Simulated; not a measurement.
**VSi2: single points about a listed cell**

Method: DFT PBE, scalar-relativistic, plane waves, PAW.

## (1) The starting structure

It takes space group P6_422 (No. 181, hexagonal). Conventional cell: a = 4.573 Å, b = 4.573 Å, c = 6.374 Å, α = 90.00°, β = 90.00°, γ = 120.00°. Around V (site symmetry 222) lie 10 Si at 2.51 to 2.67 Å. Si (site symmetry 2) is surrounded by 5 Si at 2.48 to 2.67 Å and 5 V at 2.51 to 2.67 Å.

Coordinates:

```xyz
9
Lattice="4.5726 0.0000 0.0000 -2.2863 3.9600 0.0000 0.0000 0.0000 6.3744" Properties=species:S:1:pos:R:3 pbc="T T T"
V     2.2863    0.0000    0.0000
V     1.1432    1.9800    4.2496
V    -1.1432    1.9800    2.1248
Si    0.0000    1.2878    0.0000
Si    3.4573    0.6439    4.2496
Si    1.1710    3.3161    2.1248
Si    2.2863    2.6722    0.0000
Si   -1.1710    3.3161    4.2496
Si    1.1153    0.6439    2.1248
```

The structure comes from the Crystallography Open Database.

## (2) One element swapped: Si → Ge, probe on a coarse mesh

The change: Ge takes all sites of Si, and lengths are scaled by 1.029 as a first guess of the size; strain xx, yy, zz, yz, xz, xy = +0.9, +0.9, +0.9, +0.0, +0.0, +0.0 %.

Input file input.yaml:

```yaml
crystal:
  lattice:
    - [4.7471950192, 0.0, 0.0]
    - [-2.3735975096, 4.1111914833, 0.0]
    - [0.0, 0.0, 6.6177915224]
  atoms:
    - { symbol: V, position: [0.5, 0.0, 0.0], spin: 2.0 }
    - { symbol: V, position: [0.5, 0.5, 0.6666666667], spin: 2.0 }
    - { symbol: V, position: [0.0, 0.5, 0.3333333333], spin: 2.0 }
    - { symbol: Ge, position: [0.1626, 0.3252, 0.0] }
    - { symbol: Ge, position: [0.8374, 0.1626, 0.6666666667] }
    - { symbol: Ge, position: [0.6748, 0.8374, 0.3333333333] }
    - { symbol: Ge, position: [0.8374, 0.6748, 0.0] }
    - { symbol: Ge, position: [0.1626, 0.8374, 0.6666666667] }
    - { symbol: Ge, position: [0.3252, 0.1626, 0.3333333333] }
basis:
  ecutwfc: 420
kpoints:
  mp_grid: { grid: [6, 6, 4] }
hamiltonian:
  xc: pbe
scf:
  occupations: { method: gaussian, width: 0.1 }
  lower_state_search: "off"
output:
  forces: true
  stress: true
  eigenvalues: true
  populations: true
magnetization:
  spin_polarized: true
```

Launch:

```sh
$ dft run input.yaml --threads 2 --pin off --max-ram 2662MiB --backend cpu --events-out ev --progress --plain --runs-dir out
```

**Question.** How long does this run take on 2 threads of an x86-64 CPU, shared host, and how much memory does it need?

About 38 s, with a peak of 0.64 GiB.
